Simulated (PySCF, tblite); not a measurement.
# Cl₃GeH₈NO₂Si₂Sn, a small molecule taken as a stand-in for a surface group (Ge site with back bonds O[SiH3], N[SiH3], [H]): infrared bands, NMR shifts and core binding energies, part 2 of 2

tblite 0.8.0 and PySCF 2.14.0. Atoms count from 0, parts from 1.

## (5) X-ray photoelectron lines: SCAN, X2C

The job: settings as JSON, then the geometry in Å.

```
{"job": {"kind": "xps", "holes": 4}, "charge": 0, "multiplicity": 1}
Ge    -0.936645     1.264868     0.342640
O     -1.817297    -0.133022     0.847523
Si    -1.853852    -1.752651     0.746515
N      0.530487     1.504921     1.359507
Si     2.032588     0.637861     1.288854
O     -0.513945     1.070194    -1.302763
Sn     0.388217    -0.131029    -2.585422
Cl     1.388253    -1.980880    -1.673413
Cl     1.938557     1.202458    -3.593776
Cl    -1.245456    -0.745231    -4.051622
H     -1.896029     2.408284     0.367339
H     -0.667037    -2.309380     1.405889
H     -3.099693    -2.066073     1.436651
H     -1.869393    -2.154362    -0.670093
H      0.307395     1.866144     2.273245
H      2.549601     0.800244    -0.078068
H      1.899665    -0.794935     1.601157
H      2.864585     1.312588     2.285837
```

Level: delta-SCF UKS SCAN, pcX-2 on the ionised atom, pcseg-1 elsewhere (x2c-SVPall past Kr), spin-free X2C.

Log:

```text
ground state, core basis on atom 1 (O), 266 functions
  cycle   1  E = -10445.05552963  |g| = 1.28e+00
  cycle   2  E = -10441.77122126  |g| = 3.49e+00
  cycle   3  E = -10445.23559732  |g| = 6.68e-01
  cycle   4  E = -10445.35871721  |g| = 2.54e-01
  cycle   5  E = -10445.36614595  |g| = 1.80e-01
  cycle   6  E = -10445.37243218  |g| = 5.75e-02
  cycle   7  E = -10445.37310733  |g| = 2.25e-02
  cycle   8  E = -10445.37320831  |g| = 5.60e-03
  cycle   9  E = -10445.37322013  |g| = 1.85e-03
  cycle  10  E = -10445.37322399  |g| = 5.70e-04
  cycle  11  E = -10445.37322255  |g| = 1.21e-04
  E(ground) = -10445.28678979 Eh
hole in O 1s of atom 1
  cycle   1  E = -10424.77865857  |g| = 2.24e+00
  cycle   2  E = -10424.14256297  |g| = 2.29e+00
  cycle   3  E = -10425.51455415  |g| = 5.34e-01
  cycle   4  E = -10425.52826622  |g| = 4.55e-01
  cycle   5  E = -10425.62244039  |g| = 8.87e-02
  cycle   6  E = -10425.62448809  |g| = 5.61e-02
  cycle   7  E = -10425.62584550  |g| = 1.56e-02
  cycle   8  E = -10425.62594584  |g| = 3.89e-03
  cycle   9  E = -10425.62594799  |g| = 1.61e-03
  cycle  10  E = -10425.62595544  |g| = 7.21e-04
  cycle  11  E = -10425.62595463  |g| = 1.34e-04
  E(ion) = -10425.53996660 Eh   <S^2> = 0.7627   hole on atom = 1.000   binding energy = 537.338 eV
ground state, core basis on atom 2 (Si), 277 functions
  cycle   1  E = -10445.43472151  |g| = 3.09e-01
  cycle   2  E = -10445.42803993  |g| = 2.24e-01
  cycle   3  E = -10445.42908958  |g| = 2.04e-01
  cycle   4  E = -10445.43699150  |g| = 3.13e-02
  cycle   5  E = -10445.43714770  |g| = 1.42e-02
  cycle   6  E = -10445.43719259  |g| = 2.13e-03
  cycle   7  E = -10445.43718926  |g| = 1.03e-03
  cycle   8  E = -10445.43719422  |g| = 1.57e-04
  E(ground) = -10445.31287037 Eh
hole in Si 2p of atom 2
  cycle   1  E = -10441.15787974  |g| = 1.23e+00
  cycle   2  E = -10439.65732100  |g| = 1.56e+00
  cycle   3  E = -10441.04156121  |g| = 9.02e-01
  cycle   4  E = -10441.44192636  |g| = 2.14e-01
  cycle   5  E = -10441.46499454  |g| = 1.73e-01
  cycle   6  E = -10441.47539651  |g| = 7.35e-02
  cycle   7  E = -10441.47761850  |g| = 1.36e-02
  cycle   8  E = -10441.47770218  |g| = 4.35e-03
  cycle   9  E = -10441.47770769  |g| = 2.25e-03
  cycle  10  E = -10441.47771260  |g| = 1.19e-03
  cycle  11  E = -10441.47771164  |g| = 2.52e-04
  E(ion) = -10441.36459119 Eh   <S^2> = 0.7515   hole on atom = 1.002   binding energy = 107.438 eV
  2p3/2 = 107.181 eV   2p1/2 = 107.807 eV
ground state, core basis on atom 3 (N), 266 functions
  cycle   1  E = -10445.35329638  |g| = 7.61e-02
  cycle   2  E = -10445.35334228  |g| = 2.55e-02
  cycle   3  E = -10445.35332161  |g| = 2.99e-02
  cycle   4  E = -10445.35348413  |g| = 8.23e-03
  cycle   5  E = -10445.35349507  |g| = 1.93e-03
  cycle   6  E = -10445.35349802  |g| = 5.48e-04
  cycle   7  E = -10445.35349753  |g| = 1.49e-04
  E(ground) = -10445.26790251 Eh
hole in N 1s of atom 3
  cycle   1  E = -10429.77113578  |g| = 1.87e+00
  cycle   2  E = -10428.05865552  |g| = 2.40e+00
  cycle   3  E = -10430.30334748  |g| = 6.05e-01
  cycle   4  E = -10430.42249719  |g| = 3.94e-01
  cycle   5  E = -10430.48685987  |g| = 1.68e-01
  cycle   6  E = -10430.49793632  |g| = 4.75e-02
  cycle   7  E = -10430.49886396  |g| = 2.37e-02
  cycle   8  E = -10430.49909384  |g| = 1.13e-02
  cycle   9  E = -10430.49915061  |g| = 3.85e-03
  cycle  10  E = -10430.49915613  |g| = 1.27e-03
  cycle  11  E = -10430.49915742  |g| = 3.70e-04
  E(ion) = -10430.41178001 Eh   <S^2> = 0.7660   hole on atom = 1.000   binding energy = 404.256 eV
ground state, core basis on atom 5 (O), 266 functions
  cycle   1  E = -10445.36996878  |g| = 1.19e-01
  cycle   2  E = -10445.36301202  |g| = 2.05e-01
  cycle   3  E = -10445.37052356  |g| = 5.78e-02
  cycle   4  E = -10445.37112998  |g| = 1.34e-02
  cycle   5  E = -10445.37116758  |g| = 3.45e-03
  cycle   6  E = -10445.37116530  |g| = 7.40e-04
  cycle   7  E = -10445.37116433  |g| = 2.69e-04
  E(ground) = -10445.28401524 Eh
hole in O 1s of atom 5
  cycle   1  E = -10424.75273174  |g| = 2.25e+00
  cycle   2  E = -10423.03177505  |g| = 2.57e+00
  cycle   3  E = -10425.21579672  |g| = 9.06e-01
  cycle   4  E = -10425.52502225  |g| = 4.71e-01
  cycle   5  E = -10425.61825387  |g| = 1.33e-01
  cycle   6  E = -10425.62452431  |g| = 5.55e-02
  cycle   7  E = -10425.62570390  |g| = 2.05e-02
  cycle   8  E = -10425.62588649  |g| = 5.02e-03
  cycle   9  E = -10425.62589623  |g| = 2.61e-03
  cycle  10  E = -10425.62590240  |g| = 7.69e-04
  cycle  11  E = -10425.62589904  |g| = 1.49e-04
  E(ion) = -10425.53803401 Eh   <S^2> = 0.7649   hole on atom = 1.000   binding energy = 537.316 eV
```

Wall time 1.9 min (1 thread of Arm Neoverse V2, shared host); peak memory 0.96 GiB.

Atoms past Kr, which the light-atom basis doesn't hold, take an all-electron relativistic set.

The holes in one table. −ε is the ground-state orbital energy:

```
       hole  stands for                   environment  ΔSCF (eV; 2p as the shell's mean)  −ε (eV)   ⟨S²⟩
  O1s on O1          O1       oxygen bonded to Ge, Si                             537.34    516.4  0.763
Si2p on Si2         Si2      silicon bonded to O, 3 H                             107.39     96.5  0.751
  N1s on N3          N3  nitrogen bonded to Ge, Si, H                             404.26    385.9  0.766
  O1s on O5          O5       oxygen bonded to Ge, Sn                             537.32    517.0  0.765
```

With the spin-orbit splitting: Si2 2p3/2 107.18, 2p1/2 107.81 eV. The table gives each 2p level as the mean over the whole 2p shell (two parts 2p3/2, one part 2p1/2), which differs a little from the single hole in the log.

## (6) Shielding tensors: HF/STO-3G in methanol

Same as in step 5 but for these lines:

```diff
@@ -1,2 +1,2 @@
-{"job": {"kind": "xps", "holes": 4}, "charge": 0, "multiplicity": 1}
+{"job": {"kind": "nmr", "xc": "HF", "basis": "STO-3G", "pop": false, "solvent": "methanol", "scf": {"conv": 1e-07, "guess": "atom"}}, "charge": 0, "multiplicity": 1}
 Ge    -0.936645     1.264868     0.342640
```

Level: GIAO HF/STO-3G NMR shielding, non-relativistic, IEF-PCM methanol.

Log:

```text
final grid: 162560 points
cycle   1  E = -10153.2298729075  dE = -1.640e+00  |g| = 6.121e-01  |ddm| = 5.846e+00
cycle   2  E = -10153.3923665712  dE = -1.625e-01  |g| = 1.767e-01  |ddm| = 1.358e+00
cycle   3  E = -10153.4044674869  dE = -1.210e-02  |g| = 3.986e-02  |ddm| = 3.354e-01
cycle   4  E = -10153.4054118669  dE = -9.444e-04  |g| = 1.210e-02  |ddm| = 9.664e-02
cycle   5  E = -10153.4055029953  dE = -9.113e-05  |g| = 3.095e-03  |ddm| = 3.300e-02
cycle   6  E = -10153.4055099952  dE = -7.000e-06  |g| = 6.783e-04  |ddm| = 9.398e-03
cycle   7  E = -10153.4055104567  dE = -4.616e-07  |g| = 1.719e-04  |ddm| = 2.715e-03
cycle   8  E = -10153.4055104858  dE = -2.913e-08  |g| = 6.739e-05  |ddm| = 6.289e-04
converged SCF energy = -10153.4055104858

GIAO shielding tensors (ppm)
atom      isotropic    diamagn.    paramagn.     s11        s22        s33       span
  0 Ge    2258.242    2734.310    -476.068   2182.963   2279.392   2312.372    129.409
  1 O      580.512     380.890     199.622    368.839    669.412    703.285    334.446
  2 Si     619.786     868.528    -248.742    581.224    588.117    690.017    108.793
  3 N      414.656     312.659     101.997    365.075    372.769    506.124    141.050
  4 Si     622.035     868.361    -246.326    587.083    599.877    679.144     92.061
  5 O      587.963     376.450     211.512    351.886    698.475    713.528    361.643
  6 Sn    4450.708    5044.419    -593.711   4415.010   4439.030   4498.084     83.074
  7 Cl    1302.888    1133.449     169.439   1107.367   1387.985   1413.312    305.945
  8 Cl    1311.487    1130.776     180.711   1106.788   1403.769   1423.905    317.117
  9 Cl    1312.229    1130.811     181.418   1107.058   1405.164   1424.465    317.407
 10 H       30.955      33.615      -2.660     23.551     24.926     44.389     20.838
 11 H       31.882      34.938      -3.056     27.871     30.637     37.139      9.268
 12 H       31.446      31.886      -0.439     26.214     27.972     40.154     13.940
 13 H       32.087      34.878      -2.792     26.265     33.391     36.604     10.340
 14 H       37.212      32.930       4.283     22.311     31.583     57.743     35.432
 15 H       32.235      35.006      -2.771     26.105     33.181     37.419     11.314
 16 H       31.971      34.830      -2.858     27.841     31.444     36.629      8.788
 17 H       31.733      31.376       0.358     26.528     28.324     40.347     13.819
```

It took 18 s on 1 thread of Arm Neoverse V2, shared host; peak memory 1.1 GiB.

A minimal basis is unusable here, so the run is left out of the summary.

## (7) Results

What follows sums up all 2 parts.

```
                                                     quantity                                               value
                    strongest single infrared mode (GFN2-xTB)                                           2256 cm⁻¹
               ¹H shifts against TMS (PBE0/def2-SVP+pcSseg-1)  5.38, 5.32, 5.25, 5.23, 5.14, 4.91, 4.88, 0.15 ppm
           ⁷³Ge shifts against GeMe4 (PBE0/def2-SVP+pcSseg-1)                                              -1 ppm
              ¹⁷O shifts against H2O (PBE0/def2-SVP+pcSseg-1)                                     126.9, 57.5 ppm
             ²⁹Si shifts against TMS (PBE0/def2-SVP+pcSseg-1)                                    -40.6, -55.6 ppm
              ¹⁵N shifts against NH3 (PBE0/def2-SVP+pcSseg-1)                                            25.0 ppm
             ³⁵Cl shifts against HCl (PBE0/def2-SVP+pcSseg-1)                                   152, 131, 131 ppm
                        surface potential, least and greatest                                  -0.78 V and 1.88 V
                             O1s binding energies, SCAN/pcX-2                             O1 537.34, O5 537.32 eV
Si2p binding energies, SCAN/pcX-2 (standing for 1 of 2 atoms)                                       Si2 107.39 eV
                             N1s binding energies, SCAN/pcX-2                                        N3 404.26 eV
                                                         runs   5, of which 0 failed and 1 ended on unsound input
```

What this shows: No mode is imaginary at GFN2-xTB; the softest lies at 23 cm⁻¹. At PBE0/def2-SVP+pcSseg-1, counted by nearest atom on the grid, the HOMO lies on N3 58 %; H16 12 %, the LUMO on Sn6 35 %; Cl7, Cl8, Cl9 about 17 % each. The O1s levels computed lie within 0.02 eV of one another, too close to rank. Tight-binding geometries are rough for metal atoms; that holds for every run here that uses one unrelaxed. Spin-orbit coupling is left out, which matters for shieldings and couplings at and beside the heavy atoms. A capped cluster stands for the solid here, so long-range fields and strain are missing, and bands or shifts of the capping hydrogens have no counterpart in it.
